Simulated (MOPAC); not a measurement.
**CH5B2NS (SMILES BNBC=S): PM6-DH2X**

What is the adiabatic ionisation energy of CH5B2NS at PM6-DH2X? 

The results are computed with MOPAC 23.2.5.

1 further run of the same task is left out (set aside as unsound or not needed).

## Step 1: The molecule

CH5B2NS: 10 atoms, total charge 0, spin state singlet. SMILES: `BNBC=S`. All atoms were displaced at random from a relaxed shape. This is a higher conformer, about 7 kJ/mol above the lowest found by a separate search. The run starts from this shape.

Bond lengths: B1–N2 1.412 Å, N2–B3 1.402 Å, B3–C4 1.576 Å, C4–S5 1.614 Å, B1–H6 1.195 Å, B1–H7 1.210 Å, N2–H8 1.029 Å, B3–H9 1.213 Å, C4–H10 1.087 Å. Some angles: B1–N2–B3 127.9°, N2–B3–C4 121.2°, B3–C4–S5 113.7°, B1–N2–H8 116.1°, B3–N2–H8 116.0°, N2–B1–H6 120.8°, N2–B1–H7 118.5°, N2–B3–H9 120.9°, C4–B3–H9 117.9°, B3–C4–H10 124.8°.

## Step 2: A structure relaxation at PM6-DH2X

Contents of input.mop:

```
PM6-DH2X EF GRADIENTS SINGLET GNORM=0.02 DISP CYCLES=300 MULLIK AUX(PRECISION=6) T=10M THREADS=1
job CH5B2NS

B     -1.505930 +1    -0.466737 +1     0.409344 +1
N     -0.150848 +1    -0.747722 +1     0.691293 +1
B      0.985101 +1    -0.078953 +1     0.214512 +1
C      0.864587 +1     1.082994 +1    -0.843149 +1
S      1.348135 +1     0.665594 +1    -2.325155 +1
H     -2.379088 +1    -1.136068 +1     0.875353 +1
H     -1.763233 +1     0.474484 +1    -0.306359 +1
H      0.025349 +1    -1.558346 +1     1.299455 +1
H      2.095580 +1    -0.396190 +1     0.585234 +1
H      0.512239 +1     2.087711 +1    -0.623752 +1
```

Launch:

```bash
$ mopac input.mop
```

input.out:

```text
MOPAC v23.2.5
PM6-DH2X CALCULATION RESULTS
[...]
 *  GNORM      - EXIT WHEN GRADIENT NORM DROPS BELOW 0.020
[...]
           Empirical Formula: C H5 N B2 S  =    10 atoms
      MOLECULAR POINT GROUP   :   C1
[...]
 CYCLE:     1 TIME:   0.004 TIME LEFT: 10.00M  GRAD.:    68.478 HEAT:  3.361090
[...]
 CYCLE:    54 TIME:   0.000 TIME LEFT: 10.00M  GRAD.:     0.016 HEAT: 0.9676619
[...]
     SCF FIELD WAS ACHIEVED
[...]
                              SUM =          0.96766 KCAL/MOL = FINAL HEAT OF FORMATION
          TOTAL ENERGY            =       -655.35975 EV
          ELECTRONIC ENERGY       =      -2212.57269 EV
          CORE-CORE REPULSION     =       1557.21294 EV
          COSMO AREA              =        128.29 SQUARE ANGSTROMS
          COSMO VOLUME            =        118.11 CUBIC ANGSTROMS
          GRADIENT NORM           =          0.01595          =       0.00504 PER ATOM
          IONIZATION POTENTIAL    =          8.657634 EV
          HOMO LUMO ENERGIES (EV) =         -8.658 -0.947
          NO. OF FILLED LEVELS    =         13
          MOLECULAR WEIGHT        =         84.7372         POINT GROUP:  C1
[...]
                             CARTESIAN COORDINATES
   1    B       -1.433581787    -0.436863951     0.284020132
   2    N       -0.121247688    -0.772066421     0.709934999
   3    B        1.015847439    -0.053394134     0.246690353
   4    C        0.883887164     1.086663394    -0.811238073
   5    S        1.199497258     0.617455226    -2.287368747
   6    H       -2.349501830    -1.080424272     0.686261107
   7    H       -1.612807287     0.480031553    -0.450397696
   8    H        0.024836197    -1.542096093     1.343115118
   9    H        2.109924377    -0.312815755     0.642240642
  10    H        0.642099864     2.094943400    -0.479006913
           Empirical Formula: C H5 N B2 S  =    10 atoms
[...]
              NET ATOMIC CHARGES AND DIPOLE CONTRIBUTIONS
  ATOM NO.   TYPE          CHARGE      No. of ELECS.   s-Pop       p-Pop       d-Pop
    1          B          -0.069122        3.0691     1.11609     1.95304
    2          N          -0.308879        5.3089     1.45930     3.84957
    3          B           0.075036        2.9250     1.06894     1.85603
    4          C          -0.111450        4.1114     1.17623     2.93522
    5          S          -0.179527        6.1795     1.95067     4.09386     0.13499
    6          H           0.049682        0.9503     0.95032
    7          H           0.064502        0.9355     0.93550
    8          H           0.240273        0.7597     0.75973
    9          H           0.079386        0.9206     0.92061
   10          H           0.160098        0.8399     0.83990
 DIPOLE           X         Y         Z       TOTAL
 POINT-CHG.    -0.219    -0.240     2.799     2.818
 HYBRID         0.136    -0.376    -0.356     0.535
 SUM           -0.082    -0.616     2.443     2.521
[...]
 * JOB ENDED NORMALLY *
[...]
```

It took 0.12 s on 1 thread of Intel Xeon 6975P-C (Granite Rapids), shared host.

The path in brief:

| step | energy from the first frame kept (eV) | largest force (eV/Å) |
| --- | --- | --- |
| 0 | 0.0000 | 1.5996 |
| 3 | -0.0762 | 0.5177 |
| 6 | -0.0865 | 0.2152 |
| 9 | -0.0896 | 0.1059 |
| 12 | -0.0956 | 0.1037 |
| 15 | -0.1008 | 0.0362 |
| 18 | -0.1013 | 0.0249 |
| 21 | -0.1019 | 0.0247 |
| 24 | -0.1022 | 0.0262 |
| 27 | -0.1028 | 0.0393 |
| 30 | -0.1032 | 0.0291 |
| 33 | -0.1036 | 0.0094 |
| 36 | -0.1037 | 0.0119 |
| 39 | -0.1038 | 0.0036 |
| 42 | -0.1038 | 0.0016 |
| 45 | -0.1038 | 0.0029 |
| 48 | -0.1038 | 0.0014 |
| 51 | -0.1038 | 0.0010 |
| 53 | -0.1038 | 0.0004 |

After the run. Bond lengths: B1–N2 1.420 Å, N2–B3 1.423 Å, B3–C4 1.561 Å, C4–S5 1.581 Å, B1–H6 1.189 Å, B1–H7 1.188 Å, N2–H8 1.008 Å, B3–H9 1.192 Å, C4–H10 1.089 Å. Some angles: B1–N2–B3 121.5°, N2–B3–C4 121.5°, B3–C4–S5 113.5°, B1–N2–H8 120.2°, B3–N2–H8 118.3°, N2–B1–H6 118.9°, N2–B1–H7 120.5°, N2–B3–H9 121.0°, C4–B3–H9 117.5°, B3–C4–H10 119.2°.

## Step 3: The doublet cation: a structure relaxation at PM6-DH2X

Contents of job.mop:

```
PM6-DH2X UHF CYCLES=300 CHARGE=1 DISP DOUBLET GNORM=0.05 AUX(PRECISION=9) THREADS=1
CH5B2NS

B     -1.433582 1    -0.436864 1     0.284020 1
N     -0.121248 1    -0.772066 1     0.709935 1
B      1.015847 1    -0.053394 1     0.246690 1
C      0.883887 1     1.086663 1    -0.811238 1
S      1.199497 1     0.617455 1    -2.287369 1
H     -2.349502 1    -1.080424 1     0.686261 1
H     -1.612807 1     0.480032 1    -0.450398 1
H      0.024836 1    -1.542096 1     1.343115 1
H      2.109924 1    -0.312816 1     0.642241 1
H      0.642100 1     2.094943 1    -0.479007 1
```

Launch:

```bash
$ mopac job.mop
```

job.out (excerpt; [...] marks lines left out):

```text
MOPAC v23.2.5
PM6-DH2X CALCULATION RESULTS
[...]
 *  GNORM      - EXIT WHEN GRADIENT NORM DROPS BELOW 0.050
[...]
           Empirical Formula: C H5 N B2 S  =    10 atoms
      MOLECULAR POINT GROUP   :   C1
[...]
 CYCLE:     1 TIME:   0.008 TIME LEFT:  2.00D  GRAD.:    85.475 HEAT:  191.6590
[...]
 CYCLE:    50 TIME:   0.000 TIME LEFT:  2.00D  GRAD.:     0.048 HEAT:  187.8491
[...]
     SCF FIELD WAS ACHIEVED
[...]
                              SUM =        187.84908 KCAL/MOL = FINAL HEAT OF FORMATION
          TOTAL ENERGY            =       -647.25639 EV
          ELECTRONIC ENERGY       =      -2202.63939 EV
          CORE-CORE REPULSION     =       1555.38300 EV
          COSMO AREA              =        128.65 SQUARE ANGSTROMS
          COSMO VOLUME            =        118.56 CUBIC ANGSTROMS
          GRADIENT NORM           =          0.04816          =       0.01523 PER ATOM
          IONIZATION POTENTIAL    =         14.992525 EV
          ALPHA SOMO LUMO (EV)    =        -14.993 -6.680
          BETA  SOMO LUMO (EV)    =        -15.113 -7.462
          NO. OF ALPHA ELECTRONS  =         13
          NO. OF BETA  ELECTRONS  =         12
          MOLECULAR WEIGHT        =         84.7372         POINT GROUP:  C1
[...]
                             CARTESIAN COORDINATES
[...]
              NET ATOMIC CHARGES AND DIPOLE CONTRIBUTIONS
  ATOM NO.   TYPE          CHARGE      No. of ELECS.   s-Pop       p-Pop       d-Pop
    1          B           0.060097        2.9399     1.11208     1.82782
    2          N          -0.363669        5.3637     1.47303     3.89064
    3          B           0.247003        2.7530     1.03980     1.71319
    4          C          -0.402669        4.4027     1.20304     3.19963
    5          S           0.700348        5.2997     1.92245     3.18054     0.19666
    6          H           0.071881        0.9281     0.92812
    7          H           0.026984        0.9730     0.97302
    8          H           0.278408        0.7216     0.72159
    9          H           0.105632        0.8944     0.89437
   10          H           0.275986        0.7240     0.72401
 DIPOLE           X         Y         Z       TOTAL
 POINT-CHG.     1.844     0.637    -1.176     2.278
 HYBRID         0.104     0.240    -0.510     0.573
 SUM            1.948     0.877    -1.685     2.721
[...]
                    (S**2)  =    0.789354
[...]
 * JOB ENDED NORMALLY *
[...]
```

Wall time 0.12 s (1 thread of Intel Xeon 6975P-C (Granite Rapids), shared host).

The path in brief:

| step | energy from the first frame kept (eV) | largest force (eV/Å) |
| --- | --- | --- |
| 0 | 0.0000 | 2.4071 |
| 2 | -0.0930 | 1.0469 |
| 4 | -0.1251 | 0.9133 |
| 6 | -0.1318 | 0.9293 |
| 8 | -0.1506 | 0.3813 |
| 10 | -0.1565 | 0.0976 |
| 12 | -0.1599 | 0.0876 |
| 14 | -0.1617 | 0.0572 |
| 16 | -0.1624 | 0.0494 |
| 18 | -0.1635 | 0.0401 |
| 20 | -0.1643 | 0.0410 |
| 22 | -0.1648 | 0.0248 |
| 24 | -0.1649 | 0.0097 |
| 26 | -0.1649 | 0.0086 |
| 28 | -0.1649 | 0.0101 |
| 30 | -0.1650 | 0.0127 |
| 32 | -0.1651 | 0.0125 |
| 34 | -0.1651 | 0.0054 |
| 36 | -0.1652 | 0.0098 |
| 38 | -0.1652 | 0.0073 |
| 40 | -0.1652 | 0.0039 |
| 42 | -0.1652 | 0.0029 |
| 44 | -0.1652 | 0.0037 |
| 46 | -0.1652 | 0.0020 |
| 48 | -0.1652 | 0.0012 |
| 49 | -0.1652 | 0.0013 |

After the run. Bond lengths: B1–N2 1.443 Å, N2–B3 1.397 Å, B3–C4 1.620 Å, C4–S5 1.512 Å, B1–H6 1.188 Å, B1–H7 1.187 Å, N2–H8 1.020 Å, B3–H9 1.190 Å, C4–H10 1.112 Å. Some angles: B1–N2–B3 123.5°, N2–B3–C4 119.8°, B3–C4–S5 120.7°, B1–N2–H8 119.1°, B3–N2–H8 117.4°, N2–B1–H6 118.5°, N2–B1–H7 119.2°, N2–B3–H9 128.2°, C4–B3–H9 112.0°, B3–C4–H10 105.6°.

## Step 4: What came out

At PM6-DH2X:

```
                                                               quantity           value
                               run 1, PM6-DH2X: total energy at the end    -24.08403 Eh
                                         run 1, PM6-DH2X: dipole moment          2.52 D
                                           run 1, PM6-DH2X: HOMO energy        -8.66 eV
                                           run 1, PM6-DH2X: LUMO energy        -0.95 eV
                                         run 1, PM6-DH2X: HOMO–LUMO gap         7.71 eV
                                     run 1, PM6-DH2X: dispersion energy    -3.54 kJ/mol
                                     run 1, PM6-DH2X: heat of formation    1.0 kcal/mol
                                doublet cation: total energy at the end    -23.78623 Eh
                             doublet cation: HOMO energy (over α and β)       -14.99 eV
                             doublet cation: LUMO energy (over α and β)        -7.46 eV
                                      doublet cation: dispersion energy    -3.50 kJ/mol
                                      doublet cation: heat of formation  187.8 kcal/mol
                                                   doublet cation: ⟨S²⟩           0.789
adiabatic ionisation energy (to the doublet cation, no zero-point term)        8.104 eV
```

The adiabatic ionisation energy (to the doublet cation, no zero-point term) is 8.10 eV (782 kJ/mol). The optimisation (run 1, PM6-DH2X) took 53 steps and changed the energy by -0.104 eV. The optimisation (doublet cation) took 49 steps and changed the energy by -0.165 eV.
